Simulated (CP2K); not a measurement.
# PBE0/TZV2P-MOLOPT-PBE0-GTH (core potential) run of ZrO2 (zirconia)

Aim: the energy change on altering one bond length of ZrO2 (zirconia) at PBE0/TZV2P-MOLOPT-PBE0-GTH (core potential), from 2 runs. 

Program for the calculation: CP2K 2026.2.

### 1 The structure to begin with

ZrO2 has 3 atoms, charge 0, and is taken as a singlet. As SMILES, `[O]=[Zr]=[O]`. Geometry: relaxed at PBE0-D4/def2-TZVP.

Bond lengths: O1–Zr2 1.761 Å, Zr2–O3 1.761 Å. Angles: O1–Zr2–O3 107.9°.

### 2 A single-point energy at PBE0/TZV2P-MOLOPT-PBE0-GTH (core potential)

run.inp reads:

```
&GLOBAL
    PROJECT run
    RUN_TYPE ENERGY
    PRINT_LEVEL MEDIUM
&END GLOBAL

&FORCE_EVAL
    METHOD QS
    &DFT
        BASIS_SET_FILE_NAME BASIS_MOLOPT_UZH
        BASIS_SET_FILE_NAME BASIS_ADMM_UZH
        POTENTIAL_FILE_NAME POTENTIAL_UZH
        &QS
            METHOD GPW
            EPS_DEFAULT 1.0E-10
        &END QS
        &MGRID
            CUTOFF 400
            REL_CUTOFF 50
            NGRIDS 4
        &END MGRID
        &POISSON
            PERIODIC NONE
            POISSON_SOLVER MULTIPOLE
        &END POISSON
        &SCF
            SCF_GUESS ATOMIC
            EPS_SCF 1.0E-06
            MAX_SCF 40
            &OT
                MINIMIZER DIIS
                PRECONDITIONER FULL_ALL
            &END OT
            &OUTER_SCF
                EPS_SCF 1.0E-06
                MAX_SCF 10
            &END OUTER_SCF
        &END SCF
        &XC
            &XC_FUNCTIONAL
                &PBE
                    SCALE_X 0.75
                    SCALE_C 1.0
                &END PBE
            &END XC_FUNCTIONAL
            &HF
                FRACTION 0.25
                &SCREENING
                    EPS_SCHWARZ 1.0E-09
                &END SCREENING
                &MEMORY
                    MAX_MEMORY 1050
                &END MEMORY
            &END HF
        &END XC
        &AUXILIARY_DENSITY_MATRIX_METHOD
            ADMM_TYPE ADMMS
            EXCH_CORRECTION_FUNC PBEX
        &END AUXILIARY_DENSITY_MATRIX_METHOD
        &PRINT
            &MOMENTS
                PERIODIC F
                REFERENCE COM
                MAX_MOMENT 1
            &END MOMENTS
            &MO_CUBES
                NLUMO 3
                NHOMO -1
                WRITE_CUBE F
            &END MO_CUBES
            &HIRSHFELD OFF
            &END HIRSHFELD
        &END PRINT
    &END DFT
    &SUBSYS
        &CELL
            ABC 8.7 9 8.1
            PERIODIC NONE
        &END CELL
        &COORD
            O      5.178750     5.511650     4.614250
            Zr     4.872750     3.777450     4.577650
            O      3.521250     3.488350     3.485750
        &END COORD
        &KIND O
            BASIS_SET ORB TZV2P-MOLOPT-PBE0-GTH-q6
            BASIS_SET AUX_FIT admm-tzp-q6
            POTENTIAL GTH-PBE0-q6
        &END KIND
        &KIND Zr
            BASIS_SET ORB TZV2P-MOLOPT-PBE0-GTH-q12
            BASIS_SET AUX_FIT admm-tzp-q12
            POTENTIAL GTH-PBE0-q12
        &END KIND
    &END SUBSYS
&END FORCE_EVAL
```

Started as:

```
OMP_NUM_THREADS=1 cp2k.psmp -i run.inp -o run.out
```

Standard output, cut to the lines that bear on the results:

```text
CP2K| version string:                                       CP2K version 2026.2
[...]
 GLOBAL| Method name                                                        CP2K
[...]
 GLOBAL| Run type                                                         ENERGY
[...]
 DFT| Spin restricted Kohn-Sham (RKS) calculation                            RKS
 DFT| Multiplicity                                                             1
[...]
 DFT| Charge                                                                   0
[...]
 FUNCTIONAL| PBE:
 QS| Method:                                                                 GPW
[...]
 QS| Density cutoff [a.u.]:                                                200.0
[...]
 QS| Relative density cutoff [a.u.]:                                        25.0
[...]
                             - Atoms:                                          3
[...]
                             - Spherical basis functions:                    100
[...]
 Number of electrons:                                                         24
[...]
     1 OT DIIS     0.15E+00    2.3     0.15925001       -76.3885875505 -7.64E+01
[...]
    40 OT DIIS     0.15E+00    1.4     0.00000086       -78.6870292722 -1.23E-10
  *** SCF run converged in    40 steps ***
[...]
  Overlap energy of the core charge distribution:               0.00000001727206
  Self energy of the core charge distribution:               -168.47130195167117
  Core Hamiltonian energy:                                     42.73635981634543
  Hartree energy:                                              59.90315233330393
  Exchange-correlation energy:                                 -9.90161916309700
  Hartree-Fock Exchange energy:                                -2.95362032436417
  Total energy:                                               -78.68702927221094
[...]
                     Mulliken Population Analysis
 #  Atom  Element  Kind  Atomic population                           Net charge
       1     O        1          6.659641                             -0.659641
       2     Zr       2         10.679794                              1.320206
       3     O        1          6.660566                             -0.660566
 # Total charge                             24.000000                 -0.000000
[...]
  Dipole moment [Debye]
    X=  0.3979510E+01 Y= -0.5521149E+01 Z=  0.4049594E+01  Total=      7.9195202
[...]
 WARNING : did not converge in ot_eigensolver
 number of iterations          299  exceeded maximum
 current gradient / target gradient   2.9437230501058480E-005  /    1.0000000000000001E-005
[...]
 HOMO - LUMO gap [eV] :    4.039095
 ENERGY| Total FORCE_EVAL ( QS ) energy [hartree]            -78.687029272210935
[...]
```

Wall time 59 s (1 thread of Arm Neoverse V2, shared host); peak memory 0.69 GiB.

### 3 The distorted shape, same level

qs.inp reads:

```
&FORCE_EVAL
  METHOD QS
  &DFT
    BASIS_SET_FILE_NAME BASIS_MOLOPT_UZH
    BASIS_SET_FILE_NAME BASIS_ADMM_UZH
    POTENTIAL_FILE_NAME POTENTIAL_UZH
    # Quickstep
    &QS
      METHOD GPW
      EPS_DEFAULT 1.0E-10
    &END QS
    # plane-wave cutoff in Ry
    &MGRID
      CUTOFF 400
      REL_CUTOFF 50
      NGRIDS 4
    &END MGRID
    &POISSON
      PERIODIC NONE
      POISSON_SOLVER MULTIPOLE
    &END POISSON
    &SCF
      SCF_GUESS ATOMIC
      EPS_SCF 1.0E-06
      MAX_SCF 50
      &OT
        MINIMIZER DIIS
        PRECONDITIONER FULL_SINGLE_INVERSE
      &END OT
      &OUTER_SCF
        EPS_SCF 1.0E-06
        MAX_SCF 10
      &END OUTER_SCF
    &END SCF
    # functional
    &XC
      &XC_FUNCTIONAL
        &PBE
          SCALE_X 0.75
          SCALE_C 1.0
        &END PBE
      &END XC_FUNCTIONAL
      &HF
        FRACTION 0.25
        &SCREENING
          EPS_SCHWARZ 1.0E-09
        &END SCREENING
        &MEMORY
          MAX_MEMORY 1050
        &END MEMORY
      &END HF
    &END XC
    &AUXILIARY_DENSITY_MATRIX_METHOD
      ADMM_TYPE ADMMS
      EXCH_CORRECTION_FUNC PBEX
    &END AUXILIARY_DENSITY_MATRIX_METHOD
    &PRINT
      &MOMENTS
        PERIODIC F
        REFERENCE COM
        MAX_MOMENT 1
      &END MOMENTS
      &MO_CUBES
        NLUMO 1
        NHOMO -1
        WRITE_CUBE F
      &END MO_CUBES
      &HIRSHFELD OFF
      &END HIRSHFELD
    &END PRINT
  &END DFT
  &SUBSYS
    # vacuum box
    &CELL
      ABC 8.7 9.3 8.1
      PERIODIC NONE
    &END CELL
    &COORD
      SCALED T
      O    0.59789678   0.62276634   0.56999944
      Zr   0.55744805   0.40831968   0.56480302
      O    0.40210322   0.37723366   0.43000056
    &END COORD
    &KIND O
      BASIS_SET ORB TZV2P-MOLOPT-PBE0-GTH-q6
      BASIS_SET AUX_FIT admm-tzp-q6
      POTENTIAL GTH-PBE0-q6
    &END KIND
    &KIND Zr
      BASIS_SET ORB TZV2P-MOLOPT-PBE0-GTH-q12
      BASIS_SET AUX_FIT admm-tzp-q12
      POTENTIAL GTH-PBE0-q12
    &END KIND
  &END SUBSYS
&END FORCE_EVAL

&GLOBAL
  PROJECT_NAME qs
  RUN_TYPE ENERGY
  PRINT_LEVEL MEDIUM
&END GLOBAL
```

Started as:

```
OMP_NUM_THREADS=1 cp2k.psmp -i qs.inp -o qs.out
```

Standard output, cut to the lines that bear on the results:

```text
CP2K| version string:                                       CP2K version 2026.2
[...]
 GLOBAL| Method name                                                        CP2K
[...]
 GLOBAL| Run type                                                         ENERGY
[...]
 DFT| Spin restricted Kohn-Sham (RKS) calculation                            RKS
 DFT| Multiplicity                                                             1
[...]
 DFT| Charge                                                                   0
[...]
 FUNCTIONAL| PBE:
 QS| Method:                                                                 GPW
[...]
 QS| Density cutoff [a.u.]:                                                200.0
[...]
 QS| Relative density cutoff [a.u.]:                                        25.0
[...]
                             - Atoms:                                          3
[...]
                             - Spherical basis functions:                    100
[...]
 Number of electrons:                                                         24
[...]
     1 OT DIIS     0.80E-01    2.3     0.19022104       -76.3970675490 -7.64E+01
[...]
     9 OT DIIS     0.80E-01    1.4     0.00000085       -78.6501085166 -2.14E-10
  *** SCF run converged in     9 steps ***
[...]
  Overlap energy of the core charge distribution:               0.00000000864938
  Self energy of the core charge distribution:               -168.47130195167117
  Core Hamiltonian energy:                                     42.25004431609099
  Hartree energy:                                              60.28148581952190
  Exchange-correlation energy:                                 -9.79605865298247
  Hartree-Fock Exchange energy:                                -2.91427805618753
  Total energy:                                               -78.65010851657890
[...]
                     Mulliken Population Analysis
 #  Atom  Element  Kind  Atomic population                           Net charge
       1     O        1          6.769139                             -0.769139
       2     Zr       2         10.611992                              1.388008
       3     O        1          6.618868                             -0.618868
 # Total charge                             24.000000                  0.000000
[...]
 HOMO - LUMO gap [eV] :    3.242660
 ENERGY| Total FORCE_EVAL ( QS ) energy [hartree]            -78.650108516578896
[...]
```

Wall time 85 s (1 thread of Arm Neoverse V2, shared host); peak memory 0.69 GiB.

### 4 Results

At PBE0/TZV2P-MOLOPT-PBE0-GTH (core potential):

| quantity | value |
| --- | --- |
| first shape: total energy | -78.68703 Eh |
| first shape: dipole moment | 7.92 D |
| first shape: HOMO energy | -6.67 eV |
| first shape: LUMO energy | -2.63 eV |
| first shape: HOMO–LUMO gap | 4.04 eV |
| distorted shape: total energy | -78.65011 Eh |
| distorted shape: dipole moment | 8.70 D |
| distorted shape: HOMO energy | -6.30 eV |
| distorted shape: LUMO energy | -3.06 eV |
| distorted shape: HOMO–LUMO gap | 3.24 eV |
| energy change with the O1–Zr2 bond stretched from 1.761 to 2.026 Å | 1.005 eV |

With the O1–Zr2 bond stretched from 1.761 to 2.026 Å the energy rises by 1.00 eV (23 kcal/mol).
